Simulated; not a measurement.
# NiOs: magnetic states, part 2 of 2

The task, for NiOs: relax the cell, then find which magnetic order is lowest, then follow the energy without spin against volume.

DFT PBE, scalar-relativistic, plane waves, PAW. The steps go on from the part before.

### Step 4. Magnetic start: large parallel starting moments

Contents of input.yaml:

```yaml
crystal:
  lattice:
    - [2.6133816789, 0.0, 0.0]
    - [0.0, 2.6133816789, 0.0]
    - [0.0, 0.0, 3.703537333]
  atoms:
    - { symbol: Ni, position: [0.0, 0.0, 0.0], spin: 2.5 }
    - { symbol: Os, position: [0.5, 0.5, 0.5] }
basis:
  ecutwfc: 420
kpoints:
  mp_grid: { grid: [16, 16, 12] }
hamiltonian:
  xc: pbe
scf:
  occupations: { method: gaussian, width: 0.1 }
  lower_state_search: "off"
output:
  forces: true
  stress: true
  eigenvalues: true
  populations: true
magnetization:
  spin_polarized: true
```

Run with:

```
dft run input.yaml --threads 1 --pin off --max-ram 2560MiB --backend cpu --events-out ev --progress --plain --runs-dir out
```

The log of the run, shortened:

```text
Warning: RAYON_NUM_THREADS=1 ignored (pool sized by the plan → 1); use --threads N
[...]
Pseudopotentials: kind: paw
Pseudopotential: Ni, paw, valence charge 18, recommended cutoff 420 eV (normal), Ni.paw
Pseudopotential: Os, paw, valence charge 16, recommended cutoff 420 eV (normal), Os.paw
Functional definition: PBE
[...]
Crystal: 2 atoms, lattice volume = 25.294 Å³
Basis set: ecut = 420 eV, 513 PW (Γ), exchange–correlation on 36×36×50 points (8 copies of the dense FFT grid, shifted against one another)
Bands: 23, of which v1, the nominal top of the filled ones, is band 17 counted from 1 (16 counted from 0)
Symmetry: 16 space group operations
Space group: P4/mmm (ITA 123), of the structure as read, at distance tolerance 2.9e-5 Å
Magnetic group: BNS 123.339 (UNI 999), of the structure as read, at distance tolerance 2.9e-5 Å
k-points: 315 of 3072
[...]
Starting moments: Σ|m| = 2.5 μB on 1 of 2 sites
[...]
WARN: the starting moments were not kept: the SCF closed with an absolute magnetisation of 3.0e-6 μB, where they sum to 2.5 μB in size (1 site). That is at most 0.1 of that sum. Measured as dr2_m measures the in/out step, that magnetisation stands 3.1e-12 eV from none, at or under the [...]
SCF converged after 22 iterations
Magnetization: -0.0000 μB (17.0000 up, 17.0000 down)
Absolute magnetization: 0.0000 μB (∫|ρ↑−ρ↓|, with the PAW one-centre terms)
Spin contamination: 0.0000 ħ² per cell (⟨S²⟩ above its minimum at these occupations)
Per-site moments (μB) at R_I (Å): [(7.457643844029626e-7, 1.07801994254625), (-1.999546481533537e-6, 1.07801994254625)]
Free energy (F): -17223.846377 eV
[...]
E sigma→0 (E₀):  -17223.841984 eV
Entropy (-TS):   -0.008785 eV (-4.393 meV/atom)
Fermi energy:    22.161615 eV
[...]
--- Forces (eV/Å), atoms counted from 1 ---
  atom   1  Ni    -0.00000000     0.00000000     0.00000000
  atom   2  Os     0.00000000     0.00000000     0.00000000
[...]
--- Stress (GPa, compression-positive) ---
       -0.004591       0.000000       0.000000
        0.000000      -0.004591       0.000000
        0.000000       0.000000      -0.004561
  P = ⅓ Tr σ = -0.0046 GPa (-0.046 kbar)
--- Band table (eV; the first three rows and the last of 630) ---
[... band rows left out ...]
[...]
--- Löwdin populations: 2 sites ---
  site symbol       q [e]    m [muB]
     0     Ni     17.6564     0.0000
     1     Os     15.9493    -0.0000
  spilling = 0.011596 (of n_electrons = 34.000000)
```

Wall time 53 s (1 thread of Arm Neoverse V1, shared host); peak memory 0.51 GiB.

Result: -8611.9210 eV/atom at zero smearing, pressure 0.00 GPa and no gap on the mesh. The moments have vanished. The log warns that the starting moments were lost.

### Step 5. Start: antiferromagnetic, doubled cell, propagation vector (0, 0, 1/2)

Contents of input.yaml:

```yaml
crystal:
  lattice:
    - [2.6133816789, 0.0, 0.0]
    - [0.0, 2.6133816789, 0.0]
    - [0.0, 0.0, 7.407074666]
  atoms:
    - { symbol: Ni, position: [1.0, 0.0, 0.0], spin: 1.0 }
    - { symbol: Os, position: [0.5, 0.5, 0.25] }
    - { symbol: Ni, position: [1.0, 0.0, 0.5], spin: -1.0 }
    - { symbol: Os, position: [0.5, 0.5, 0.75] }
basis:
  ecutwfc: 420
kpoints:
  mp_grid: { grid: [16, 16, 6] }
hamiltonian:
  xc: pbe
scf:
  occupations: { method: gaussian, width: 0.1 }
  lower_state_search: "off"
output:
  forces: true
  stress: true
  eigenvalues: true
  populations: true
magnetization:
  spin_polarized: true
```

Run with:

```
dft run input.yaml --threads 1 --pin off --max-ram 2560MiB --backend cpu --events-out ev --progress --plain --runs-dir out
```

The log of the run, shortened:

```text
Warning: RAYON_NUM_THREADS=1 ignored (pool sized by the plan → 1); use --threads N
[...]
[... 4 set-up lines as earlier in the session ...]
[...]
Crystal: 4 atoms, lattice volume = 50.589 Å³
Basis set: ecut = 420 eV, 989 PW (Γ), exchange–correlation on 36×36×100 points (8 copies of the dense FFT grid, shifted against one another)
Bands: 42, of which v1, the nominal top of the filled ones, is band 34 counted from 1 (33 counted from 0)
[... 1 set-up line as earlier in the session ...]
Space group: P4/mmm (ITA 123), of the structure as read, at distance tolerance 3.7e-5 Å
Magnetic group: BNS 123.348 (UNI 1008), of the structure as read, at distance tolerance 3.7e-5 Å
k-points: 180 of 1536
[...]
Starting moments: Σ|m| = 2 μB on 2 of 4 sites
Starting magnetic order: antiferromagnet; a translation exchanges its spin sublattices: spin-degenerate at every k-point
[...]
WARN: the starting moments were not kept: the SCF closed with an absolute magnetisation of 4.8e-6 μB, where they sum to 2 μB in size (2 sites). That is at most 0.1 of that sum. Measured as dr2_m measures the in/out step, that magnetisation stands 4.7e-12 eV from none, at or under the [...]
Per-site moments (μB) at R_I (Å): [(-1.9613543179072712e-7, 1.07801994254625), (5.443299768561937e-16, 1.07801994254625), (1.9613543179072712e-7, 1.07801994254625), (-5.443297086714984e-16, 1.07801994254625)]
Free energy (F): -34447.692754 eV
[...]
E sigma→0 (E₀):  -34447.683969 eV
Entropy (-TS):   -0.017570 eV (-4.393 meV/atom)
Fermi energy:    22.161607 eV
[...]
--- Forces (eV/Å), atoms counted from 1 ---
  atom   1  Ni     0.00000000    -0.00000000     0.00000000
  atom   2  Os    -0.00000000     0.00000000    -0.00000000
  atom   3  Ni     0.00000000     0.00000000     0.00000000
  atom   4  Os     0.00000000    -0.00000000     0.00000000
[...]
--- Stress (GPa, compression-positive) ---
       -0.004368       0.000000       0.000000
        0.000000      -0.004368       0.000000
        0.000000       0.000000      -0.004287
  P = ⅓ Tr σ = -0.0043 GPa (-0.043 kbar)
--- Band table (eV; the first three rows and the last of 360) ---
[...]
--- Löwdin populations: 4 sites ---
  site symbol       q [e]    m [muB]
     0     Ni     17.6564     0.0000
     1     Os     15.9493     0.0000
     2     Ni     17.6564    -0.0000
     3     Os     15.9493     0.0000
  spilling = 0.011596 (of n_electrons = 68.000000)
```

Wall time 50 s (1 thread of Arm Neoverse V1, shared host); peak memory 0.65 GiB.

Result: -8611.9210 eV/atom at zero smearing, pressure 0.00 GPa and no gap on the mesh. The moments have vanished. The log warns that the starting moments were lost.

### Step 6. Which state is lowest

All runs keep the base geometry. A propagation vector, in units of the reciprocal vectors, doubles the cell. Energies are extrapolated to zero smearing. The moments by site are integrated in spheres around the atoms, sized by the neighbour distance.

```
                                                          start                    ends  energy above the lowest (meV/atom)  site moments (μB)  gap on the mesh (eV)  pressure (GPa)  CPU time
                                                        no spin  non-magnetic (imposed)                                0.00               none                 metal             0.0      58 s
                                large parallel starting moments            non-magnetic                                0.00     none over 0.05                 metal             0.0      53 s
antiferromagnetic, doubled cell, propagation vector (0, 0, 1/2)            non-magnetic                                0.00     none over 0.05                 metal             0.0      50 s
```

### Step 7. V/V0 = 1.06, start: no spin polarisation

Contents of input.yaml:

```yaml
crystal:
  lattice:
    - [2.6646374697, 0.0, 0.0]
    - [0.0, 2.6646374697, 0.0]
    - [0.0, 0.0, 3.776174153]
  atoms:
    - { symbol: Ni, position: [0.0, 0.0, 0.0] }
    - { symbol: Os, position: [0.5, 0.5, 0.5] }
basis:
  ecutwfc: 420
kpoints:
  mp_grid: { grid: [16, 16, 12] }
hamiltonian:
  xc: pbe
scf:
  occupations: { method: gaussian, width: 0.1 }
  lower_state_search: "off"
output:
  forces: true
  stress: true
  eigenvalues: true
  write_density: true
  write_potential: true
  elf: true
  volumetric_format: npy
```

Run with:

```
dft run input.yaml --threads 1 --pin off --max-ram 2560MiB --backend cpu --events-out ev --progress --plain --runs-dir out
```

The log of the run, shortened:

```text
Warning: RAYON_NUM_THREADS=1 ignored (pool sized by the plan → 1); use --threads N
[...]
[... 4 set-up lines as earlier in the session ...]
[...]
Crystal: 2 atoms, lattice volume = 26.812 Å³
Basis set: ecut = 420 eV, 513 PW (Γ), exchange–correlation on 36×36×54 points (8 copies of the dense FFT grid, shifted against one another)
Bands: 21, of which v1, the nominal top of the filled ones, is band 17 counted from 1 (16 counted from 0)
[... 1 set-up line as earlier in the session ...]
Space group: P4/mmm (ITA 123), of the structure as read, at distance tolerance 3.0e-5 Å
k-points: 315 of 3072
[...]
SCF iter   1: F=—  HF=-17223.770695 eV  |F-HF|=—  |Δ(HF+E_count)|=         —  Δρ=6.74e-3  dr2=8.61e-3  ethr=1.77e-3  ⟨swp⟩=4.5  Hψ=24485  notcnv=0
[...]
SCF iter   6: F=-17223.770989 eV  HF=-17223.770989 eV  |F-HF|=6.09e-8  |Δ(HF+E_count)|=   3.93e-8  Δρ=2.28e-5  dr2=7.35e-8  ethr=2.94e-10  ⟨swp⟩=9.1  Hψ=49320  notcnv=0
[...]
SCF converged after 6 iterations
Free energy (F): -17223.770989 eV
[...]
E sigma→0 (E₀):  -17223.766157 eV
Entropy (-TS):   -0.009664 eV (-4.832 meV/atom)
Fermi energy:    20.605185 eV
[...]
--- Forces (eV/Å), atoms counted from 1 ---
  atom   1  Ni    -0.00000000     0.00000000     0.00000000
  atom   2  Os     0.00000000     0.00000000     0.00000000
[...]
--- Stress (GPa, compression-positive) ---
      -15.640167       0.000000       0.000000
        0.000000     -15.640167       0.000000
        0.000000       0.000000     -13.810010
  P = ⅓ Tr σ = -15.0301 GPa (-150.301 kbar)
--- Band table (eV; the first three rows and the last of 315) ---
  k-point 0: bands = ["-82.7109", "-65.7324", "-43.1903", "-43.0298", "-43.0298", "-25.1185", "-24.8243", "-24.8243", "10.9889", "14.8920", "15.1493", "18.3179", "18.3179", "18.4602", "19.5490", "19.7073", "21.8547", "21.8547", "22.4045", "22.5995", "31.1027"]
[...]
```

Run time: 12 s. Hardware: 1 thread of Arm Neoverse V1, shared host; peak memory 0.43 GiB.

Density in a lattice plane of the grid's cell (edges 2.66 and 3.78 Å, at 0.000 of the third edge), which holds Ni.

Ten even steps from ' ' (0.19 e/Å³) to '@' (60.56 e/Å³):
```
##++::..                  ..::++
--::..                      ..::
                                
                                
                                
                                
                                
                                
                                
                                
                                
                                
                                
                                
                                
                                
                                
--::..                      ..::
##++::..                  ..::++
@@##--..                  ..--##
```
Columns run along the first of these edges and rows up along the second, over one cell in 16 and 20 even steps from the bottom left corner. Atoms in the plane (fractional): Ni at (0.00, 0.00).

ELF in the same plane.

Ten even steps from '0' (0.17) to '9' (0.73):
```
8753100000001357
5431000010000134
3210000121000012
1100001232100001
0000123333321000
0001233333332100
0012233333332210
0112233333332211
0112233333332211
0112233333332211
0112233333332211
0112233333332211
0012233333332210
0001233333332100
0000123333321000
1100001232100001
3210000121000012
5431000010000134
8753100000001357
9863200000002368
```
Columns run along the first of these edges and rows up along the second, over one cell in 16 and 20 even steps from the bottom left corner. Atoms in the plane (fractional): Ni at (0.00, 0.00).

Both are smooth fields of the valence electrons: close to the nuclei they are not physical.

Result: -8611.8831 eV/atom at zero smearing, pressure -15.03 GPa and no gap on the mesh.

### Step 8. V/V0 = 1.12, start: no spin polarisation

Changes to input.yaml since step 7:

```diff
@@ -2,5 +2,5 @@
   lattice:
-    - [2.6646374697, 0.0, 0.0]
-    - [0.0, 2.6646374697, 0.0]
-    - [0.0, 0.0, 3.776174153]
+    - [2.7139937908, 0.0, 0.0]
+    - [0.0, 2.7139937908, 0.0]
+    - [0.0, 0.0, 3.8461191515]
   atoms:
@@ -21,5 +21 @@
   eigenvalues: true
-  write_density: true
-  write_potential: true
-  elf: true
-  volumetric_format: npy
```

Run with:

```
dft run input.yaml --threads 1 --pin off --max-ram 2560MiB --backend cpu --events-out ev --progress --plain --runs-dir out
```

The log of the run, shortened:

```text
Warning: RAYON_NUM_THREADS=1 ignored (pool sized by the plan → 1); use --threads N
[...]
[... 4 set-up lines as earlier in the session ...]
[...]
Crystal: 2 atoms, lattice volume = 28.330 Å³
Basis set: ecut = 420 eV, 569 PW (Γ), exchange–correlation on 40×40×54 points (8 copies of the dense FFT grid, shifted against one another)
Bands: 21, of which v1, the nominal top of the filled ones, is band 17 counted from 1 (16 counted from 0)
[... 2 set-up lines as earlier in the session ...]
k-points: 315 of 3072
[...]
SCF iter   1: F=—  HF=-17223.575932 eV  |F-HF|=—  |Δ(HF+E_count)|=         —  Δρ=7.49e-3  dr2=1.53e-2  ethr=1.77e-3  ⟨swp⟩=4.5  Hψ=24417  notcnv=0
[...]
SCF iter   6: F=-17223.575784 eV  HF=-17223.575784 eV  |F-HF|=2.85e-8  |Δ(HF+E_count)|=   1.49e-7  Δρ=1.76e-5  dr2=4.85e-8  ethr=2.94e-10  ⟨swp⟩=5.8  Hψ=29671  notcnv=0
[...]
SCF converged after 6 iterations
Free energy (F): -17223.575784 eV
[...]
E sigma→0 (E₀):  -17223.570472 eV
Entropy (-TS):   -0.010623 eV (-5.312 meV/atom)
Fermi energy:    19.213819 eV
[...]
--- Forces (eV/Å), atoms counted from 1 ---
  atom   1  Ni    -0.00000000     0.00000000     0.00000000
  atom   2  Os     0.00000000    -0.00000000     0.00000000
[...]
--- Stress (GPa, compression-positive) ---
      -26.603535       0.000000       0.000000
        0.000000     -26.603535       0.000000
        0.000000       0.000000     -23.436498
  P = ⅓ Tr σ = -25.5479 GPa (-255.479 kbar)
--- Band table (eV; the first three rows and the last of 315) ---
  k-point 0: bands = ["-83.9846", "-67.0610", "-44.4583", "-44.3086", "-44.3086", "-26.4261", "-26.1876", "-26.1876", "10.0354", "13.9291", "14.1662", "17.1076", "17.1076", "17.2450", "18.2414", "18.3820", "20.3490", "20.3490", "20.8493", "21.1936", "29.0468"]
[...]
```

Run time: 8.4 s. Hardware: 1 thread of Arm Neoverse V1, shared host; peak memory 0.43 GiB.

Result: -8611.7852 eV/atom at zero smearing, pressure -25.55 GPa and no gap on the mesh.

### Step 9. V/V0 = 1.2, start: no spin polarisation

Changes to input.yaml since step 8:

```diff
@@ -2,5 +2,5 @@
   lattice:
-    - [2.7139937908, 0.0, 0.0]
-    - [0.0, 2.7139937908, 0.0]
-    - [0.0, 0.0, 3.8461191515]
+    - [2.7771324357, 0.0, 0.0]
+    - [0.0, 2.7771324357, 0.0]
+    - [0.0, 0.0, 3.9355956832]
   atoms:
```

Run with:

```
dft run input.yaml --threads 1 --pin off --max-ram 2560MiB --backend cpu --events-out ev --progress --plain --runs-dir out
```

The log of the run, shortened:

```text
Warning: RAYON_NUM_THREADS=1 ignored (pool sized by the plan → 1); use --threads N
[...]
[... 4 set-up lines as earlier in the session ...]
[...]
Crystal: 2 atoms, lattice volume = 30.353 Å³
Basis set: ecut = 420 eV, 609 PW (Γ), exchange–correlation on 40×40×54 points (8 copies of the dense FFT grid, shifted against one another)
Bands: 21, of which v1, the nominal top of the filled ones, is band 17 counted from 1 (16 counted from 0)
[... 1 set-up line as earlier in the session ...]
Space group: P4/mmm (ITA 123), of the structure as read, at distance tolerance 3.1e-5 Å
k-points: 315 of 3072
[...]
SCF iter   1: F=—  HF=-17223.192099 eV  |F-HF|=—  |Δ(HF+E_count)|=         —  Δρ=9.56e-3  dr2=3.32e-2  ethr=1.77e-3  ⟨swp⟩=4.5  Hψ=24329  notcnv=0
[...]
SCF iter   7: F=-17223.190661 eV  HF=-17223.190661 eV  |F-HF|=7.90e-9  |Δ(HF+E_count)|=   2.58e-8  Δρ=5.98e-6  dr2=1.35e-8  ethr=2.94e-10  ⟨swp⟩=4.4  Hψ=25027  notcnv=0
the search or the solves at the SCF's close seem to have found levels that the self-consistency loop had missed (the run counts 1). By its estimate they hold under 1e-12 electrons; where the run keeps them, the occupations were computed again with them
[...]
SCF converged after 7 iterations
Free energy (F): -17223.190661 eV
[...]
E sigma→0 (E₀):  -17223.184643 eV
Entropy (-TS):   -0.012037 eV (-6.018 meV/atom)
Fermi energy:    17.573677 eV
[...]
--- Forces (eV/Å), atoms counted from 1 ---
  atom   1  Ni     0.00000000     0.00000000     0.00000000
  atom   2  Os     0.00000000    -0.00000000     0.00000000
[...]
--- Stress (GPa, compression-positive) ---
      -36.118807       0.000000       0.000000
        0.000000     -36.118807       0.000000
        0.000000       0.000000     -31.733661
  P = ⅓ Tr σ = -34.6571 GPa (-346.571 kbar)
--- Band table (eV; the first three rows and the last of 315) ---
[... band rows left out ...]
[...]
```

Run time: 12 s. Hardware: 1 thread of Arm Neoverse V1, shared host; peak memory 0.44 GiB.

Read-out: -8611.5923 eV/atom at zero smearing, pressure -34.66 GPa and no gap on the mesh.

### Step 10. V/V0 = 1.3, start: no spin polarisation

Changes to input.yaml since step 9:

```diff
@@ -2,5 +2,5 @@
   lattice:
-    - [2.7771324357, 0.0, 0.0]
-    - [0.0, 2.7771324357, 0.0]
-    - [0.0, 0.0, 3.9355956832]
+    - [2.8522261651, 0.0, 0.0]
+    - [0.0, 2.8522261651, 0.0]
+    - [0.0, 0.0, 4.0420142874]
   atoms:
```

Run with:

```
dft run input.yaml --threads 1 --pin off --max-ram 2560MiB --backend cpu --events-out ev --progress --plain --runs-dir out
```

The log of the run, shortened:

```text
Warning: RAYON_NUM_THREADS=1 ignored (pool sized by the plan → 1); use --threads N
[...]
[... 4 set-up lines as earlier in the session ...]
[...]
Crystal: 2 atoms, lattice volume = 32.883 Å³
Basis set: ecut = 420 eV, 657 PW (Γ), exchange–correlation on 40×40×60 points (8 copies of the dense FFT grid, shifted against one another)
Bands: 21, of which v1, the nominal top of the filled ones, is band 17 counted from 1 (16 counted from 0)
[... 1 set-up line as earlier in the session ...]
Space group: P4/mmm (ITA 123), of the structure as read, at distance tolerance 3.2e-5 Å
k-points: 315 of 3072
[...]
SCF iter   1: F=—  HF=-17222.591954 eV  |F-HF|=—  |Δ(HF+E_count)|=         —  Δρ=1.20e-2  dr2=6.12e-2  ethr=1.77e-3  ⟨swp⟩=4.5  Hψ=24322  notcnv=0
[...]
SCF iter   7: F=-17222.588884 eV  HF=-17222.588884 eV  |F-HF|=1.29e-8  |Δ(HF+E_count)|=   3.60e-8  Δρ=7.26e-6  dr2=2.17e-8  ethr=2.94e-10  ⟨swp⟩=5.0  Hψ=28184  notcnv=0
[...]
SCF converged after 7 iterations
Free energy (F): -17222.588884 eV
[...]
E sigma→0 (E₀):  -17222.581896 eV
Entropy (-TS):   -0.013976 eV (-6.988 meV/atom)
Fermi energy:    15.807706 eV
[...]
--- Forces (eV/Å), atoms counted from 1 ---
  atom   1  Ni    -0.00000000     0.00000000     0.00000000
  atom   2  Os     0.00000000     0.00000000     0.00000000
[...]
--- Stress (GPa, compression-positive) ---
      -42.571753       0.000000       0.000000
        0.000000     -42.571753       0.000000
        0.000000       0.000000     -37.294547
  P = ⅓ Tr σ = -40.8127 GPa (-408.127 kbar)
--- Band table (eV; the first three rows and the last of 315) ---
  k-point 0: bands = ["-87.1057", "-70.3055", "-47.5709", "-47.4431", "-47.4431", "-29.6297", "-29.5057", "-29.5057", "7.7464", "11.5415", "11.7309", "14.1229", "14.1229", "14.2466", "15.0292", "15.1309", "16.6783", "16.6783", "17.0627", "17.7968", "24.0239"]
[...]
```

Wall time 9.6 s (1 thread of Arm Neoverse V1, shared host); peak memory 0.45 GiB.

This run gives -8611.2909 eV/atom at zero smearing, pressure -40.81 GPa and no gap on the mesh.

### Step 11. Summary: the volume

The cell is scaled evenly at fixed fractional positions; V0 is the volume of the base cell. Start: no spin polarisation.

| V/V0 | energy above the lowest (meV/atom) | pressure (GPa) |
| --- | --- | --- |
| 1.06 | 0.00 | -15.0 |
| 1.12 | 97.8 | -25.5 |
| 1.20 | 291 | -34.7 |
| 1.30 | 592 | -40.8 |

### Step 12. Results

This closing draws on all 2 parts. Changes of volume or cell count from the first structure of part 1.

| quantity | value |
| --- | --- |
| relaxed cell | a = 2.613 Å, b = 2.613 Å, c = 3.704 Å, α = 90.00°, β = 90.00°, γ = 90.00° |
| space group (0.01 Å) | P4/mmm (No. 123) |
| volume | 12.65 Å³/atom |
| formation energy (elements from runs with the same settings, not shown) | +0.21 eV/atom |
| magnetic state | non-magnetic from all starts in the table |
| lowest point, start “no spin polarisation” | V/V0 = 1.06 |

What this shows: Relaxation raised the volume by 1.5 %. The shape changed too: the edges of the input's cell moved by -0.9, -0.9, +3.3 %. All starts in the table end without moments: as far as tried, the cell is non-magnetic at this level. For the start “no spin polarisation” the lowest point lies at V/V0 = 1.06, the smallest volume tried; all points are expanded cells, and the minimum lies below them. Spin-orbit coupling is left out for Os. 
